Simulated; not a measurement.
This session for the interaction energy of a dimer with the counterpoise correction of BClH2O, SMILES OBCl with the program through its Python package holds a mistake.

Run as a notebook:

```python
import dft as az
```

```python
FIRST = [
    ("O", (-0.8413, -0.5949, -0.4833)),
    ("B", (0.3674, -0.0631, 0.0531)),
    ("Cl", (1.0158, 1.5644, -0.5113)),
    ("H", (-1.5084, -0.1896, 0.1168)),
    ("H", (0.9664, -0.717, 0.8248)),
]
SECOND = [
    ("O", (1.6498, 2.1485, 3.4436)),
    ("B", (1.5438, 0.9584, 2.6664)),
    ("Cl", (3.0473, 0.1089, 2.0296)),
    ("H", (1.7477, 1.7744, 4.349)),
    ("H", (0.4689, 0.5657, 2.3977)),
]
```

```python
def energy(atoms, ghosts=()):
    molecule = az.Crystal.molecule()
    for symbol, xyz in atoms:
        molecule = molecule.atom(symbol, xyz)
    calc = (
        molecule.calculation()
        .basis(gaussian="def2-SVP")
        .correlation("mp2")
        .hubbard("O", "p", u_eff=4.0)
    )
    deck = calc.input()
    if ghosts:
        deck = deck.set(az.key.basis.gaussian.ghost_atoms, [{"symbol": s, "position_ang": list(xyz)} for s, xyz in ghosts])
    return az.Session.from_dict(deck).plan().execute().report["free_energy_ev"]
```

```python
# monomers in their own basis and in the basis of the dimer
both = energy(FIRST + SECOND)
alone = energy(FIRST) + energy(SECOND)
ghosted = energy(FIRST, SECOND) + energy(SECOND, FIRST)
print(f"dimer {both:.6f} eV")
print(f"interaction, uncorrected   {23.060548 * (both - alone):8.3f} kcal/mol")
print(f"interaction, counterpoise  {23.060548 * (both - ghosted):8.3f} kcal/mol")
print(f"basis-set superposition    {23.060548 * (alone - ghosted):8.3f} kcal/mol")
```

    Traceback (most recent call last):
      File "<cell 4>", line 2, in <module>
        both = energy(FIRST + SECOND)
      File "<cell 3>", line 14, in energy
        return az.Session.from_dict(deck).plan().execute().report["free_energy_ev"]
               ~~~~~~~~~~~~~~~~~~~~^^^^^^
      ...
    dft.RefusalError: invalid value for `basis.gaussian`: such a run doesn't read hamiltonian.hubbard; remove what it names

Find the fault and give the corrected session.

The fault: a Hubbard U isn't read in a Gaussian basis. The change:

```diff
--- before
+++ after
@@
         .correlation("mp2")
-        .hubbard("O", "p", u_eff=4.0)
     )
```

Notebook, run cell by cell (the value of a cell's last expression is shown):

(earlier cells as before)

**Cell 3**
```python
def energy(atoms, ghosts=()):
    molecule = az.Crystal.molecule()
    for symbol, xyz in atoms:
        molecule = molecule.atom(symbol, xyz)
    calc = (
        molecule.calculation()
        .basis(gaussian="def2-SVP")
        .correlation("mp2")
    )
    deck = calc.input()
    if ghosts:
        deck = deck.set(az.key.basis.gaussian.ghost_atoms, [{"symbol": s, "position_ang": list(xyz)} for s, xyz in ghosts])
    return az.Session.from_dict(deck).plan().execute().report["free_energy_ev"]
```

**Cell 4**
```python
# monomers in their own basis and in the basis of the dimer
both = energy(FIRST + SECOND)
alone = energy(FIRST) + energy(SECOND)
ghosted = energy(FIRST, SECOND) + energy(SECOND, FIRST)
print(f"dimer {both:.6f} eV")
print(f"interaction, uncorrected   {23.060548 * (both - alone):8.3f} kcal/mol")
print(f"interaction, counterpoise  {23.060548 * (both - ghosted):8.3f} kcal/mol")
print(f"basis-set superposition    {23.060548 * (alone - ghosted):8.3f} kcal/mol")
```
Output:
```text
dimer -30501.632533 eV
interaction, uncorrected      3.358 kcal/mol
interaction, counterpoise     7.588 kcal/mol
basis-set superposition       4.230 kcal/mol
```

Reading the output:
- Total energies depend on the basis set; only differences at equal settings carry meaning.
- The dimer is a generated trial pose of unrelaxed monomers, not a minimum, so the figure is no binding energy, and the basis set is small.
- It ran for 5.1 s on 1 thread of Arm Neoverse V2, with other jobs on the host, peak memory 0.26 GiB.

(Lines on the test bed's own set-up are left out of the output.)
